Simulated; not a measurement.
# CuNiSe2 (NaFeO2 type): one cell, many starting occupations

Aim: start the open shells of CuNiSe2 (NaFeO2 type) from different occupation matrices at one fixed cell, and see in which states the SCF ends. Cell and atoms stay fixed. The start comes from a prototype table, not from a measured structure.

Program: an electronic-structure code. Level of theory: DFT PBE+U (U_eff = 4 eV on Cu d, Ni d), plane waves, PAW. These are calculated values, not measurements.

7 further runs of the same task are left out: 7 that didn't finish.

### 1 Starting point

It takes space group R-3m (No. 166, trigonal). Conventional cell: a = 3.689 Å, b = 3.689 Å, c = 20.089 Å, α = 90.00°, β = 90.00°, γ = 120.00°. Cu (site symmetry -3m) has 6 Se at 2.93 Å in its first shell of neighbours. Ni (site symmetry -3m) has 6 Se at 2.52 Å in its first shell of neighbours. Se (site symmetry 3m) is surrounded by 3 Ni at 2.52 Å and 3 Cu at 2.93 Å.

Structure file:

```
Cu Ni Se
1.0
     1.84453    1.06494    6.69634
    -1.84453   -1.06494   13.39267
     0.00000   -4.25975   13.39267
Cu Ni Se
2 2 4
Direct
  0.50000 0.50000 0.00000
  0.50000 0.50000 0.50000
  0.00000 0.00000 0.00000
  0.00000 0.00000 0.50000
  0.26670 0.26670 0.00000
  0.73330 0.73330 0.00000
  0.26670 0.26670 0.50000
  0.73330 0.73330 0.50000
```

Magnetic order typed: antiferromagnetic, doubled cell 0 1/2 1/2.

The runs: from atoms, symmetry kept, no search; natural orbitals of the symmetric run, filled by rank; random orbitals: fully mixed, first filling; random orbitals: drawn by pairs, first filling.

### 2 From atoms, symmetry kept, no search

input.yaml

```yaml
crystal:
  lattice:
    - [1.84452658, 1.06493792, 6.69633536]
    - [-1.84452658, -1.06493792, 13.39267072]
    - [0.0, -4.25975168, 13.39267072]
  atoms:
    - { symbol: Cu, position: [0.5, 0.5, 0.0], spin: 1.0 }
    - { symbol: Ni, position: [0.0, 0.0, 0.0], spin: 2.0 }
    - { symbol: Se, position: [0.2667, 0.2667, 0.0] }
    - { symbol: Se, position: [0.7333, 0.7333, 0.0] }
    - { symbol: Cu, position: [0.5, 0.5, 0.5], spin: -1.0 }
    - { symbol: Ni, position: [0.0, 0.0, 0.5], spin: -2.0 }
    - { symbol: Se, position: [0.2667, 0.2667, 0.5] }
    - { symbol: Se, position: [0.7333, 0.7333, 0.5] }
basis:
  ecutwfc: 420
  ecutrho_ratio: 4
kpoints:
  mp_grid: { grid: [6, 6, 6] }
hamiltonian:
  xc: pbe
  hubbard:
    sites:
      - { site: 0, l: d, u_eff: 4.0 }
      - { site: 1, l: d, u_eff: 4.0 }
      - { site: 4, l: d, u_eff: 4.0 }
      - { site: 5, l: d, u_eff: 4.0 }
scf:
  occupations: { method: gaussian, width: 0.05 }
  lower_state_search: "off"
  max_iter: 150
output:
  forces: true
  stress: true
  eigenvalues: true
  populations: true
  hubbard:
    sites:
      - { site: 0, l: d }
      - { site: 1, l: d }
      - { site: 4, l: d }
      - { site: 5, l: d }
magnetization:
  spin_polarized: true
```

Launch:

```console
dft run input.yaml --threads 4 --pin off --max-ram 6144MiB --backend cpu --events-out ev --progress --plain --runs-dir out
```

The program printed, cut to the lines that bear on the results:

```text
Warning: RAYON_NUM_THREADS=4 ignored (pool sized by the plan → 4); use --threads N
Cu: projections on atomic orbitals take those of the free atom [Ne] 3s2 3p6 3d10 4s1, of charge +0.00 (hamiltonian.pseudopotentials.projection_atoms); the dataset's partial waves leave at most 2.0e-6 of an orbital's norm unspanned inside its sphere
Ni: projections on atomic orbitals take those of the free atom [Ne] 3s2 3p6 3d8 4s2, of charge +0.00 (hamiltonian.pseudopotentials.projection_atoms); the dataset's partial waves leave at most 1.6e-6 of an orbital's norm unspanned inside its sphere
Se: projections on atomic orbitals take those of the free atom [Ar] 3d10 4s2 4p4, of charge +0.00 (hamiltonian.pseudopotentials.projection_atoms); the dataset's partial waves leave at most 2.3e-6 of an orbital's norm unspanned inside its sphere
[...]
Pseudopotentials: kind: paw
Pseudopotential: Cu, paw, valence charge 19, recommended cutoff 420 eV (normal), Cu.paw
Pseudopotential: Ni, paw, valence charge 18, recommended cutoff 420 eV (normal), Ni.paw
Pseudopotential: Se, paw, valence charge 16, recommended cutoff 420 eV (normal), Se.paw
Functional definition: PBE
[...]
Crystal: 8 atoms, lattice volume = 157.844 Å³
Basis set: ecut = 420 eV, 3091 PW (Γ), exchange–correlation on 96×192×192 points (8 copies of the dense FFT grid, shifted against one another)
Bands: 87, of which v1, the nominal top of the filled ones, is band 69 counted from 1 (68 counted from 0)
[...]
--- Occupation matrices: 4 shells (run DFT+U table (all-electron-ortho-atomic); ε = 5.12e-3) ---
  Cu0 d_3D: site group D3d (-3m); on the run's cell C2h (2/m)
  Cu0 d_3D up     Tr n = 4.9361  λ = 0.971 0.973 0.996 0.998 0.998  [2× yz 0.39 Eg(1.00)/Ag(0.50) | 3× z2 0.33 Eg(0.67)/Ag(0.67)]
  Cu0 d_3D dn     Tr n = 4.9641  λ = 0.985 0.987 0.996 0.998 0.998  [2× xz 0.42 Eg(1.00)/Ag(0.50) | 3× z2 0.33 Eg(0.67)/Ag(0.67)]
  Ni1 d_3D: site group D3d (-3m); on the run's cell C2h (2/m)
  Ni1 d_3D up     Tr n = 4.8521  λ = 0.935 0.945 0.990 0.991 0.991  [xz 0.47 (Eg 1.00) Eg(1.00)/Ag(1.00) | yz 0.47 (Eg 1.00) Eg(1.00)/Bg(1.00) | 3× z2 0.33 (T2g 1.00) Eg(0.67)/Ag(0.67)]
  Ni1 d_3D dn     Tr n = 3.7932  λ = 0.410 0.425 0.986 0.986 0.987  [yz 0.50 (Eg 1.00) Eg(1.00)/Bg(1.00) | xz 0.50 (Eg 1.00) Eg(1.00)/Ag(1.00) | 3× z2 0.33 (T2g 1.00) Eg(0.67)/Ag(0.67)]
  Cu4 d_3D: site group D3d (-3m); on the run's cell C2h (2/m)
  Cu4 d_3D up     Tr n = 4.9641  λ = 0.985 0.987 0.996 0.998 0.998  [2× xz 0.42 Eg(1.00)/Ag(0.50) | 3× z2 0.33 Eg(0.67)/Ag(0.67)]
  Cu4 d_3D dn     Tr n = 4.9361  λ = 0.971 0.973 0.996 0.998 0.998  [2× yz 0.39 Eg(1.00)/Ag(0.50) | 3× z2 0.33 Eg(0.67)/Ag(0.67)]
  Ni5 d_3D: site group D3d (-3m); on the run's cell C2h (2/m)
  Ni5 d_3D up     Tr n = 3.7932  λ = 0.410 0.425 0.986 0.986 0.987  [yz 0.50 (Eg 1.00) Eg(1.00)/Bg(1.00) | xz 0.50 (Eg 1.00) Eg(1.00)/Ag(1.00) | 3× z2 0.33 (T2g 1.00) Eg(0.67)/Ag(0.67)]
  Ni5 d_3D dn     Tr n = 4.8521  λ = 0.935 0.945 0.990 0.991 0.991  [xz 0.47 (Eg 1.00) Eg(1.00)/Ag(1.00) | yz 0.47 (Eg 1.00) Eg(1.00)/Bg(1.00) | 3× z2 0.33 (T2g 1.00) Eg(0.67)/Ag(0.67)]
  Tr n, λ and their labels are of the run-group-symmetrised matrices; stabiliser: 8 of 16 elements of G0×{1,Θ} (closed), max defect 3.4e-15 at τ = 1.1e-3
```

Wall time 59 s (4 threads of Arm Neoverse V1, shared host); peak memory 2.3 GiB.

Result: no gap, pressure -6.2 GPa, moments in spheres Ni 1.08, -1.08 μB, largest force component 0.66 eV/Å, 4 symmetry operations imposed.

How the shells are filled (orbitals counted by the eigenvalues of the occupation matrices):

```csv
shell,channel,electrons,over 0.8,0.2 to 0.8,under 0.2
Cu 3d (atom 1),up,4.94,5,0,0
Cu 3d (atom 1),down,4.96,5,0,0
Ni 3d (atom 2),up,4.85,5,0,0
Ni 3d (atom 2),down,3.79,3,2,0
Cu 3d (atom 5),up,4.96,5,0,0
Cu 3d (atom 5),down,4.94,5,0,0
Ni 3d (atom 6),up,3.79,3,2,0
Ni 3d (atom 6),down,4.85,5,0,0
```

### 3 Natural orbitals of the symmetric run, filled by rank

input.yaml

```yaml
crystal:
  lattice:
    - [1.84452658, 1.06493792, 6.69633536]
    - [-1.84452658, -1.06493792, 13.39267072]
    - [0.0, -4.25975168, 13.39267072]
  atoms:
    - { symbol: Cu, position: [0.5, 0.5, 0.0], spin: 1.0 }
    - { symbol: Ni, position: [0.0, 0.0, 0.0], spin: 2.0 }
    - { symbol: Se, position: [0.2667, 0.2667, 0.0] }
    - { symbol: Se, position: [0.7333, 0.7333, 0.0] }
    - { symbol: Cu, position: [0.5, 0.5, 0.5], spin: -1.0 }
    - { symbol: Ni, position: [0.0, 0.0, 0.5], spin: -2.0 }
    - { symbol: Se, position: [0.2667, 0.2667, 0.5] }
    - { symbol: Se, position: [0.7333, 0.7333, 0.5] }
basis:
  ecutwfc: 420
  ecutrho_ratio: 4
kpoints:
  mp_grid: { grid: [6, 6, 6] }
hamiltonian:
  xc: pbe
  hubbard:
    sites:
      - { site: 0, l: d, u_eff: 4.0, starting_ns: [{ spin: up, occupation_matrix: s0up }, { spin: down, occupation_matrix: s0down }] }
      - { site: 1, l: d, u_eff: 4.0, starting_ns: [{ spin: up, occupation_matrix: s1up }, { spin: down, occupation_matrix: s1down }] }
      - { site: 4, l: d, u_eff: 4.0, starting_ns: [{ spin: up, occupation_matrix: s4up }, { spin: down, occupation_matrix: s4down }] }
      - { site: 5, l: d, u_eff: 4.0, starting_ns: [{ spin: up, occupation_matrix: s5up }, { spin: down, occupation_matrix: s5down }] }
    occupation_matrices:
      s0up:
        matrix:
          - [0.97, 0.0, 0.0, 0.0, 0.0]
          - [0.0, 0.97, 0.0, 0.0, 0.0]
          - [0.0, 0.0, 0.97, 0.0, 0.0]
          - [0.0, 0.0, 0.0, 0.97, 0.0]
          - [0.0, 0.0, 0.0, 0.0, 0.97]
      s0down:
        matrix:
          - [0.96713, 0.04201, 0.02309, -0.01003, -0.01797]
          - [0.04201, 0.35591, -0.3376, 0.14665, 0.26275]
          - [0.02309, -0.3376, 0.78441, 0.08062, 0.14444]
          - [-0.01003, 0.14665, 0.08062, 0.93498, -0.06275]
          - [-0.01797, 0.26275, 0.14444, -0.06275, 0.85758]
      s1up:
        matrix:
          - [0.97, 0.0, 0.0, 0.0, 0.0]
          - [0.0, 0.97, 0.0, 0.0, 0.0]
          - [0.0, 0.0, 0.97, 0.0, 0.0]
          - [0.0, 0.0, 0.0, 0.97, 0.0]
          - [0.0, 0.0, 0.0, 0.0, 0.97]
      s1down:
        matrix:
          - [0.97, 0.0, 0.0, 0.0, 0.0]
          - [0.0, 0.337, -0.00167, -0.00031, 0.44795]
          - [0.0, -0.00167, 0.3388, 0.44858, -0.00086]
          - [0.0, -0.00031, 0.44858, 0.6512, 0.00167]
          - [0.0, 0.44795, -0.00086, 0.00167, 0.653]
      s4up:
        matrix:
          - [0.96713, 0.04201, 0.02309, -0.01003, -0.01797]
          - [0.04201, 0.35591, -0.3376, 0.14665, 0.26275]
          - [0.02309, -0.3376, 0.78441, 0.08062, 0.14444]
          - [-0.01003, 0.14665, 0.08062, 0.93498, -0.06275]
          - [-0.01797, 0.26275, 0.14444, -0.06275, 0.85758]
      s4down:
        matrix:
          - [0.97, 0.0, 0.0, 0.0, 0.0]
          - [0.0, 0.97, 0.0, 0.0, 0.0]
          - [0.0, 0.0, 0.97, 0.0, 0.0]
          - [0.0, 0.0, 0.0, 0.97, 0.0]
          - [0.0, 0.0, 0.0, 0.0, 0.97]
      s5up:
        matrix:
          - [0.97, 0.0, 0.0, 0.0, 0.0]
          - [0.0, 0.337, -0.00167, -0.00031, 0.44795]
          - [0.0, -0.00167, 0.3388, 0.44858, -0.00086]
          - [0.0, -0.00031, 0.44858, 0.6512, 0.00167]
          - [0.0, 0.44795, -0.00086, 0.00167, 0.653]
      s5down:
        matrix:
          - [0.97, 0.0, 0.0, 0.0, 0.0]
          - [0.0, 0.97, 0.0, 0.0, 0.0]
          - [0.0, 0.0, 0.97, 0.0, 0.0]
          - [0.0, 0.0, 0.0, 0.97, 0.0]
          - [0.0, 0.0, 0.0, 0.0, 0.97]
    ns_hold: { iters: 10 }
scf:
  occupations: { method: gaussian, width: 0.05 }
  lower_state_search: "off"
  max_iter: 150
output:
  forces: true
  stress: true
  eigenvalues: true
  populations: true
  hubbard:
    sites:
      - { site: 0, l: d }
      - { site: 1, l: d }
      - { site: 4, l: d }
      - { site: 5, l: d }
  write_density: true
  write_potential: true
  elf: true
  volumetric_format: npy
magnetization:
  spin_polarized: true
```

The typed matrices put 0.97 on the chosen orbitals and 0.02 on the others, and are held for 10 cycles.

Launch:

```console
dft run input.yaml --threads 4 --pin off --max-ram 6144MiB --backend cpu --events-out ev --progress --plain --runs-dir out
```

The program printed, cut to the lines that bear on the results:

```text
Warning: crystal.symmetry: narrowed to the stabiliser of the occupation matrices — unitary ops 4 → 2, anti-unitary 4 → 2; lowered by the specified shells (site 0, l: d), (site 1, l: d), (site 4, l: d), (site 5, l: d); largest admitted image defect 4.4e-16, smallest excluded 2.9e-2 — at a [...]
Warning: RAYON_NUM_THREADS=4 ignored (pool sized by the plan → 4); use --threads N
Cu: projections on atomic orbitals take those of the free atom [Ne] 3s2 3p6 3d10 4s1, of charge +0.00 (hamiltonian.pseudopotentials.projection_atoms); the dataset's partial waves leave at most 2.0e-6 of an orbital's norm unspanned inside its sphere
Ni: projections on atomic orbitals take those of the free atom [Ne] 3s2 3p6 3d8 4s2, of charge +0.00 (hamiltonian.pseudopotentials.projection_atoms); the dataset's partial waves leave at most 1.6e-6 of an orbital's norm unspanned inside its sphere
Se: projections on atomic orbitals take those of the free atom [Ar] 3d10 4s2 4p4, of charge +0.00 (hamiltonian.pseudopotentials.projection_atoms); the dataset's partial waves leave at most 2.3e-6 of an orbital's norm unspanned inside its sphere
[...]
Pseudopotentials: kind: paw
[...]
WARN: hamiltonian.hubbard: on 2 of 8 specified blocks the occupation matrix of this SCF's result fails the test of the specified filling. At site 0 ↓ (sites count from 0 in the list of atoms of the cell that this SCF solves) the least filled combination of the orbitals specified full has [...]
  Cu4 d_3D: site group D3d (-3m); on the run's cell C2h (2/m)
  Cu4 d_3D up     Tr n = 4.9641  λ = 0.985 0.987 0.996 0.998 0.998  [2× xz 0.42 Eg(1.00)/Ag(0.50) | 3× z2 0.33 Eg(0.67)/Ag(0.67)]
  Cu4 d_3D dn     Tr n = 4.9361  λ = 0.971 0.973 0.996 0.998 0.998  [2× yz 0.39 Eg(1.00)/Ag(0.50) | 3× z2 0.33 Eg(0.67)/Ag(0.67)]
  specified occupation → Cu4 d_3D up: matrix, ‖Δ‖_F = 0.9667, Tr Δ = -1.0641, displaced = 0.5321, d_λ = 0.9667; orbital distance = 0.7072
  specified occupation → Cu4 d_3D dn: matrix, ‖Δ‖_F = 0.0472, Tr Δ = -0.0861, displaced = 0.0430, d_λ = 0.0472; orbital distance = 0.0000
  Ni5 d_3D: site group D3d (-3m); on the run's cell C2h (2/m)
  Ni5 d_3D up     Tr n = 3.7931  λ = 0.410 0.425 0.986 0.986 0.987  [yz 0.50 (Eg 1.00) Eg(1.00)/Bg(1.00) | xz 0.50 (Eg 1.00) Eg(1.00)/Ag(1.00) | 3× z2 0.33 (T2g 1.00) Eg(0.67)/Ag(0.67)]
  Ni5 d_3D dn     Tr n = 4.8521  λ = 0.935 0.945 0.990 0.991 0.991  [xz 0.47 (Eg 1.00) Eg(1.00)/Ag(1.00) | yz 0.47 (Eg 1.00) Eg(1.00)/Bg(1.00) | 3× z2 0.33 (T2g 1.00) Eg(0.67)/Ag(0.67)]
  specified occupation → Ni5 d_3D up: matrix, ‖Δ‖_F = 0.5625, Tr Δ = -0.8431, displaced = 0.4216, d_λ = 0.5625; orbital distance = 0.0007
  specified occupation → Ni5 d_3D dn: matrix, ‖Δ‖_F = 0.0558, Tr Δ = -0.0021, displaced = 0.0609, d_λ = 0.0558; orbital distance = 0.0000
  Tr n, λ and their labels are of the run-group-symmetrised matrices; stabiliser: 8 of 16 elements of G0×{1,Θ} (closed), max defect 1.1e-5 at τ = 1.2e-3
```

It took 1.8 min on 4 threads of Arm Neoverse V1, shared host; peak memory 2.9 GiB.

Result: no gap, pressure -6.2 GPa, moments in spheres Ni 1.08, -1.08 μB, largest force component 0.66 eV/Å, 2 symmetry operations imposed. The program reports that the typed filling wasn't kept.

The shells' filling, with natural orbitals sorted by occupation:

```csv
shell,channel,electrons,over 0.8,0.2 to 0.8,under 0.2
Cu 3d (atom 1),up,4.94,5,0,0
Cu 3d (atom 1),down,4.96,5,0,0
Ni 3d (atom 2),up,4.85,5,0,0
Ni 3d (atom 2),down,3.79,3,2,0
Cu 3d (atom 5),up,4.96,5,0,0
Cu 3d (atom 5),down,4.94,5,0,0
Ni 3d (atom 6),up,3.79,3,2,0
Ni 3d (atom 6),down,4.85,5,0,0
```

Density in a lattice plane of the grid's cell (edges 7.03 and 13.56 Å, at 0.000 of the third edge), which holds Cu and Ni and Se.

Values in e/Å³, 12 rows by 6 columns:
```
 0.23  6.06  0.33  0.24  0.05  0.03
 0.04  0.15  0.31  1.31  0.62  0.04
 0.06  0.06  0.09  0.17 21.83  0.67
 0.36  0.22  0.11  0.06  0.19 10.21
 0.64  0.17  6.20  0.20  0.05  0.17
 0.13  0.13  0.15 70.75  0.15  0.13
 0.64  0.17  0.05  0.20  6.20  0.17
 0.36 10.21  0.19  0.06  0.11  0.22
 0.06  0.67 21.83  0.17  0.09  0.06
 0.04  0.04  0.62  1.31  0.31  0.15
 0.23  0.03  0.05  0.24  0.33  6.06
60.81  0.20  0.07  0.05  0.07  0.20
```
Columns run along the first of these edges and rows up along the second, over one cell in 6 and 12 even steps from the bottom left corner. Atoms in the plane (fractional): Cu at (0.50, 0.50), Ni at (0.00, 0.00), Se at (0.27, 0.27), Se at (0.73, 0.73).

ELF in the same plane.

Ten even steps from ' ' (0.03) to '@' (0.93):
```
--++::::++++::        ..
....--..++%%##++..      
  ....::..%%%%%%##::    
      ....::%%****%%==  
            ::%%::--%%==
--            ::##--==%%
%%::....        ..**####
%%##....::..        ++%%
****==  ::##::        ::
..::--..  ::@@::  ..--::
**::        ::##::  ==**
%%%%++        ..::....##
%%####**..        ....::
--%%==--##::            
  ==%%--::%%::          
    ==%%****%%::....    
      ::##%%%%%%..::....
..      ..++##%%++..--..
--..        ::++++::::++
##--......      ......--
```
Columns run along the first of these edges and rows up along the second, over one cell in 12 and 20 even steps from the bottom left corner. Atoms in the plane (fractional): Cu at (0.50, 0.50), Ni at (0.00, 0.00), Se at (0.27, 0.27), Se at (0.73, 0.73).

Both are smooth fields of the valence electrons: close to the nuclei they are not physical.

Spin density (up less down) in a lattice plane of the grid's cell (edges 7.03 and 13.56 Å, at 0.000 of the third edge), which holds Cu and Ni and Se.

Ten even steps from ' ' (-0.19 e/Å³) to '@' (4.39 e/Å³):
```
  --..                  
                        
                        
                        
                        
                        
                        
                        
                        
                        
                        
                        
                        
                        
                        
                        
                        
                        
                    ..--
@@                      
```
Columns run along the first of these edges and rows up along the second, over one cell in 12 and 20 even steps from the bottom left corner. Atoms in the plane (fractional): Cu at (0.50, 0.50), Ni at (0.00, 0.00), Se at (0.27, 0.27), Se at (0.73, 0.73).

Maxima of ELF outside the ion cores: 0.82 on the Se–Ni line, 0.8 Å from Se; 0.81 beside Se, off the lines to its neighbours, 0.8 Å from Se; 0.81 in the shell around Se, 0.8 Å from Se.

[end of part 1 of 2]
